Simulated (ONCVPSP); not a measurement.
# Scandium: generating and testing an ONCV potential

Aim: build the potential from the settings below, then test how well it stands in for the atom: other configurations, scattering, ghost states and the plane-wave cutoff that it needs.

Method: ONCVPSP 4.0.1.1 (patched build), PBE, scalar-relativistic.

## (1) The atom and the settings

The settings as typed:

| Item | Value |
| --- | --- |
| element | scandium (Sc, Z = 21) |
| type | optimised norm-conserving Vanderbilt (ONCV) |
| frozen core | [Ne] |
| valence charge | 11 |
| reference configuration | 3s2 3p6 3d1 4s1 (charge +1) |
| partial waves | 3s+4s: rc 1.60 bohr, ncon 4, nbas 7, qcut 6.1 1/bohr, 2 projectors; 3p: rc 1.35 bohr, ncon 4, nbas 9, qcut 5.8 1/bohr, 2 projectors, debl 3.4 Ha; 3d: rc 1.35 bohr, ncon 4, nbas 9, qcut 7.7 1/bohr, local |
| local potential | the d channel |
| core correction | not asked for |

The nodes and maxima of the atom's own shells, from an earlier all-electron run, set the scale for the radii.

All-electron outer shells of the reference configuration (PBE, scalar-relativistic, ld1.x):

```
shell  level (eV)  outermost node (bohr)  outermost maximum (bohr)
   2p     -395.28                      –                      0.23
   3s      -62.04                   0.42                      0.92
   3p      -40.62                   0.39                      0.97
   3d       -9.97                      –                      1.10
   4s       -9.73                   1.32                      2.91
   4p       -6.32                   1.47                      3.55
```

## (2) The generation run

Contents of Sc.dat:

```
# ATOM AND REFERENCE CONFIGURATION
# atsym  z   nc   nv     iexc    psfile
  Sc 21.00    3    4        4      upf
#
#   n    l    f
    1    0    2.00
    2    0    2.00
    2    1    6.00
    3    0    2.00
    3    1    6.00
    3    2    1.00
    4    0    1.00
#
# PSEUDOPOTENTIAL AND OPTIMIZATION
# lmax
    2
#
#   l,   rc,      ep,       ncon, nbas, qcut
    0    1.60    0.00    4    7    6.10
    1    1.35    0.00    4    9    5.80
    2    1.35    0.00    4    9    7.70
#
# LOCAL POTENTIAL
# lloc, lpopt,  rc(5),   dvloc0
    2    5    1.35    0.00
#
# VANDERBILT-KLEINMAN-BYLANDER PROJECTORs
# l, nproj, debl
    0    2    0.30
    1    2    3.40
    2    0    1.60
#
# MODEL CORE CHARGE
# icmod, fcfact, rcfact
    0    0.00    0.00
#
# LOG DERIVATIVE ANALYSIS
# epsh1, epsh2, depsh
   -4.00    5.00    0.02
#
# OUTPUT GRID
# rlmax, drl
    6.00    0.01
#
# TEST CONFIGURATIONS
# ncnf
    4
# nvcnf
#   n    l    f
    4
    3    0    2.00
    3    1    6.00
    3    2    1.00
    4    0    2.00
#
    4
    3    0    2.00
    3    1    6.00
    3    2    1.00
    4    0    0.00
#
    4
    3    0    2.00
    3    1    6.00
    3    2    0.00
    4    0    0.00
#
    5
    3    0    2.00
    3    1    6.00
    3    2    0.00
    4    0    2.00
    4    1    1.00
#
```

The run is started by

```sh
$ oncvpsp.x < Sc.dat > Sc.out
```

The output, Sc.out (without the consistency checks and plot data):

```text
ONCVPSP  (Optimized Norm-Conservinng Vanderbilt PSeudopotential)
scalar-relativistic version 4.0.1.1, modified

#   n    l    f        energy (Ha)
    1    0    2.00    -1.6185843E+02
    2    0    2.00    -1.7688712E+01
    2    1    6.00    -1.4526099E+01
    3    0    2.00    -2.2798217E+00
    3    1    6.00    -1.4927755E+00
    3    2    1.00    -3.6630113E-01
    4    0    1.00    -3.5748841E-01

Reference configufation results
  iterations    24
  all-electron total energy (Ha)   -7.63802925D+02

Begin loop to  construct optimized pseudo wave functions
and semi-local pseudopoentials for all angular momenta

Calculating optimized projector #   1

 for l=   0

    Fraction of norm inside rc  0.899522
    Optimizing pswf for qcut=   6.09 a_B^-1,  ecut=  18.57 Ha
    Residual kinetic energy error=  1.75D-04 Ha

    Energy error per electron        Cutoff
         Ha          eV             Ha
         0.01000     0.27211       10.34
         0.00100     0.02721       15.41
         0.00010     0.00272       25.30
         0.00001     0.00027       48.67

Calculating optimized projector #   2

 for l=   0

    Fraction of norm inside rc  0.047316
    Optimizing pswf for qcut=   6.09 a_B^-1,  ecut=  18.57 Ha
    Residual kinetic energy error=  9.91D-05 Ha

    Energy error per electron        Cutoff
         Ha          eV             Ha
         0.01000     0.27211        4.14
         0.00100     0.02721       13.62
         0.00010     0.00272       18.87
         0.00001     0.00027       45.67

   Wellstate for l =  1  n =  5
     eigenvalue =   1.9072
     asymptotic potential =   2.4072
     half-point radius =  2.9477

Calculating optimized projector #   1

 for l=   1

    Fraction of norm inside rc  0.699630
    Optimizing pswf for qcut=   5.79 a_B^-1,  ecut=  16.78 Ha
    Residual kinetic energy error=  5.89D-04 Ha

    Energy error per electron        Cutoff
         Ha          eV             Ha
         0.01000     0.27211       12.58
         0.00100     0.02721       16.02
         0.00010     0.00272       27.29
         0.00001     0.00027       77.22

Calculating optimized projector #   2

 for l=   1

    Fraction of norm inside rc  0.059457
    Optimizing pswf for qcut=   5.79 a_B^-1,  ecut=  16.78 Ha
    Residual kinetic energy error=  7.29D-04 Ha

    Energy error per electron        Cutoff
         Ha          eV             Ha
         0.01000     0.27211       12.09
         0.00100     0.02721       16.20
         0.00010     0.00272       24.63
         0.00001     0.00027       53.33

Calculating optimized projector #   1

 for l=   2

    Fraction of norm inside rc  0.432738
    Optimizing pswf for qcut=   7.71 a_B^-1,  ecut=  29.75 Ha
    Residual kinetic energy error=  2.77D-03 Ha

    Energy error per electron        Cutoff
         Ha          eV             Ha
         0.01000     0.27211       25.61
         0.00100     0.02721       49.64
         0.00010     0.00272      161.95
         0.00001     0.00027      201.21

Construct Vanderbilt / Kleinmman-Bylander projectors

B matrix Hermiticity error, ll=   0
   1   2    1.2402E-04

  Orthonormal projector coefficients  1.4093E+02  7.1200E+00

B matrix Hermiticity error, ll=   1
   1   2   -2.7492E-04

  Orthonormal projector coefficients -7.5119E+00  4.5294E+00

Pseudoatom total energy  -46.410270

Diagnostic tests using Vanderbilt-Kleinman-Bylander pseudopotentials
  1 or more projectors used as specified by nproj input data

   l    rcore       rmatch      e in        delta e   norm test  slope test

   0   1.6084104   1.6572452  -2.2798217  -0.0000006   1.0000817   1.0000815
   0   1.6084104   1.6572452  -0.3574884   0.0000032   1.0000355   1.0000313

   1   1.3522451   1.3933022  -1.4927755  -0.0000139   1.0001724   1.0001919
   1   1.3522451   1.3933022   1.9072245   0.0000266   0.9999430   0.9999430

   2   1.3522451   1.3933022  -0.3663011   0.0000047   1.0000051   0.9999872

 Testing for bound ghosts
   n   l    E NL Schr. Eq   E Basis Diag.   E Cutoff

   1   0       -2.279822       -2.277712     73.24
   2   0       -0.357485       -0.265883     73.24

   2   1       -1.492789       -1.492124    216.00

 Testing for highly-localized positive-energy ghosts
       l    <radius>/rc     E Basis Diag.   E Cutoff

       0        0.454039      144.637498     73.24  WARNING - GHOST(+)

       1        0.954340        6.130940    216.00  WARNING - GHOST(+)

Test configuration 0

   n   l     f        eae           eps        diff
   1   0  2.0000 -161.85843306
   2   0  2.0000  -17.68871219
   2   1  6.0000  -14.52609926
   3   0  2.0000   -2.27982166   -2.27982229   -6.25D-07
   3   1  6.0000   -1.49277546   -1.49278935   -1.39D-05
   3   2  1.0000   -0.36630113   -0.36629644    4.69D-06
   4   0  1.0000   -0.35748841   -0.35748519    3.22D-06

    Total energies and differences
      AE_ref= -7.63802925D+02  AE_tst= -7.63802925D+02  dif=  0.00D+00
      PS_ref= -4.64102700D+01  PS_tst= -4.64102700D+01  dif=  7.11D-15
      PSP excitation error= -7.11D-15

Test configuration 1

   n   l     f        eae           eps        diff
   1   0  2.0000 -161.59672778
   2   0  2.0000  -17.43126625
   2   1  6.0000  -14.26828191
   3   0  2.0000   -2.02264824   -2.02239752    2.51D-04
   3   1  6.0000   -1.23568018   -1.23552199    1.58D-04
   3   2  1.0000   -0.11882432   -0.11873298    9.13D-05
   4   0  2.0000   -0.15372740   -0.15372677    6.29D-07

    Total energies and differences
      AE_ref= -7.63802925D+02  AE_tst= -7.64056381D+02  dif= -2.53D-01
      PS_ref= -4.64102700D+01  PS_tst= -4.66637390D+01  dif= -2.53D-01
      PSP excitation error=  1.27D-05

Test configuration 2

   n   l     f        eae           eps        diff
   1   0  2.0000 -162.17493495
   2   0  2.0000  -17.99960394
   2   1  6.0000  -14.83746569
   3   0  2.0000   -2.58722222   -2.58772028   -4.98D-04
   3   1  6.0000   -1.79893168   -1.79929053   -3.59D-04
   3   2  1.0000   -0.65823575   -0.65840955   -1.74D-04

    Total energies and differences
      AE_ref= -7.63802925D+02  AE_tst= -7.63333718D+02  dif=  4.69D-01
      PS_ref= -4.64102700D+01  PS_tst= -4.59410296D+01  dif=  4.69D-01
      PSP excitation error= -3.39D-05

Test configuration 3

   n   l     f        eae           eps        diff
   1   0  2.0000 -162.79307468
   2   0  2.0000  -18.65147297
   2   1  6.0000  -15.48645551
   3   0  2.0000   -3.17624219   -3.17592609    3.16D-04
   3   1  6.0000   -2.37409756   -2.37231848    1.78D-03

    Total energies and differences
      AE_ref= -7.63802925D+02  AE_tst= -7.62419769D+02  dif=  1.38D+00
      PS_ref= -4.64102700D+01  PS_tst= -4.50282540D+01  dif=  1.38D+00
      PSP excitation error=  1.14D-03

Test configuration 4

   n   l     f        eae           eps        diff
   1   0  2.0000 -161.82682438
   2   0  2.0000  -17.69551837
   2   1  6.0000  -14.52943472
   3   0  2.0000   -2.24756669   -2.24623254    1.33D-03
   3   1  6.0000   -1.45025461   -1.44845578    1.80D-03
   4   0  2.0000   -0.21501259   -0.21491627    9.63D-05
   4   1  1.0000   -0.09253902   -0.09258329   -4.43D-05

    Total energies and differences
      AE_ref= -7.63802925D+02  AE_tst= -7.63929075D+02  dif= -1.26D-01
      PS_ref= -4.64102700D+01  PS_tst= -4.65374962D+01  dif= -1.27D-01
      PSP excitation error=  1.08D-03
```

It took 4.6 s on 1 thread of Neoverse-N1, shared host.

Partial waves on a coarse radial grid (AE all-electron, PS pseudo):

```csv
r (bohr),3s AE,3s PS
0.080,0.1150,0.1140
0.160,-0.3979,0.2281
0.240,-0.5576,0.3417
0.320,-0.4030,0.4536
0.400,-0.1001,0.5620
0.480,0.2319,0.6642
0.560,0.5276,0.7572
0.640,0.7599,0.8378
0.720,0.9236,0.9034
0.800,1.0233,0.9518
0.880,1.0691,0.9813
0.960,1.0727,0.9911
1.040,1.0450,0.9812
1.120,0.9958,0.9527
1.200,0.9328,0.9079
1.280,0.8620,0.8502
1.360,0.7879,0.7836
1.440,0.7138,0.7128
1.520,0.6419,0.6418
1.600,0.5737,0.5737
1.680,0.5101,0.5100
1.760,0.4515,0.4515
1.840,0.3982,0.3981
1.920,0.3500,0.3499
2.000,0.3068,0.3067
2.080,0.2682,0.2682
```

## (3) The configuration tests of the same run

The tests as a table, with energies relative to 3s2 3p6 3d1 4s1.

```csv
valence configuration,charge,ΔE all-electron (eV),error AE − PS (meV)
3s2 3p6 3d1 4s2,0,-6.897,+0.3
3s2 3p6 3d1 4s0,+2,12.768,-0.9
3s2 3p6 3d0 4s0,+3,37.638,+31
3s2 3p6 3d0 4s2 4p1,0,-3.433,+29
```

## (4) Does it scatter like the atom?

Taken from the files of the generation run. The phase is arctan(r·R′/R) of the radial function R, unwrapped, with energies in Ha. A pole is an energy at which the radial function vanishes at the test radius. The pseudo phase is shifted by a multiple of π to meet the all-electron one at the reference energy. Levels narrower than the energy grid can be missing from the poles. The last column is the largest difference on the grid between −0.5 and +0.5 Ha.

| channel | radius (bohr) | reference (Ha) | poles AE | poles PS | window around the reference with phases within 0.05 rad (Ha) | largest difference near zero (rad) |
| --- | --- | --- | --- | --- | --- | --- |
| s | 1.63 | -0.36 | -1.65 | -1.65 | the whole range | 0.000 |
| p | 1.37 | -1.49 | 0.27 | 0.26 | below 3.7 | 0.001 |
| d | 1.37 | -0.37 | 1.36 | 1.61 | below 1.8 | 0.010 |

Phases (rad) along the scan:

```csv
E (Ha),d AE,d PS,s AE,s PS
-3.98,1.175,1.190,1.063,1.064
-3.50,1.127,1.145,0.846,0.848
-3.02,1.062,1.083,0.168,0.170
-2.54,0.964,0.989,-0.995,-0.995
-2.06,0.804,0.835,-1.420,-1.420
-1.58,0.512,0.548,-1.589,-1.589
-1.10,-0.028,-0.001,-1.692,-1.692
-0.62,-0.679,-0.675,-1.779,-1.779
-0.14,-1.097,-1.095,-1.873,-1.873
0.34,-1.323,-1.313,-1.998,-1.998
0.82,-1.461,-1.441,-2.201,-2.199
1.30,-1.559,-1.527,-2.592,-2.580
1.78,-1.641,-1.592,-3.281,-3.248
2.26,-1.718,-1.646,-3.891,-3.858
2.74,-1.804,-1.696,-4.205,-4.179
3.22,-1.915,-1.746,-4.368,-4.346
3.70,-2.082,-1.801,-4.465,-4.446
4.18,-2.380,-1.866,-4.530,-4.511
4.66,-2.942,-1.950,-4.577,-4.559
```

## (5) Convergence and ghost test

Read off the output, the cutoffs (Ha) at which the residual kinetic energy of the hardest occupied pseudo-wave falls to 1 and 0.1 mHa per electron: 50 Ha and 162 Ha.

The program's own ghost test: no bound ghost flagged; GHOST(+) flagged for s at 3935.8 eV, p at 166.8 eV.

Cutoff (Ha) at which the first wave of each channel reaches a given error (Ha per electron):

```csv
error,s,p,d
1.0e-02,10.3,12.6,25.6
3.2e-03,13.2,14.3,29.5
1.0e-03,15.4,16.0,49.6
3.2e-04,17.4,17.9,137.7
1.0e-04,25.3,27.3,161.9
3.2e-05,43.0,45.9,173.4
1.0e-05,48.7,77.2,201.2
```

## (6) What came out

```
                                                quantity                                                  value
  cutoffs for 1 and 0.1 mHa per electron, occupied waves                                       50 Ha and 162 Ha
                                            bound ghosts                                             none found
                                          GHOST(+) flags  p at 167 eV (1 near or above the test basis's cutoff)
                            largest test error (AE − PS)                           +31 meV, for 3s2 3p6 3d0 4s0
largest phase difference near zero energy, channels read                                              0.010 rad
```

**Reading.** The worst unpolarised test, 3s2 3p6 3d0 4s0, is off by 31 meV on 37.6 eV; by total energies transferability rates as fair. The potential is hard: the looser tolerance needs 50 Ha. The tighter tolerance needs 162 Ha, and converged work needs a cutoff nearer that. At the looser tolerance the 3d wave is the slowest; 3p needs 16 Ha. The program's ghost test flags no bound state. Near zero energy the phases of the channels with partial waves agree within 0.010 rad. The program also flags highly localised states, GHOST(+) (p). These are tests on the free atom; a crystal test is still owed.
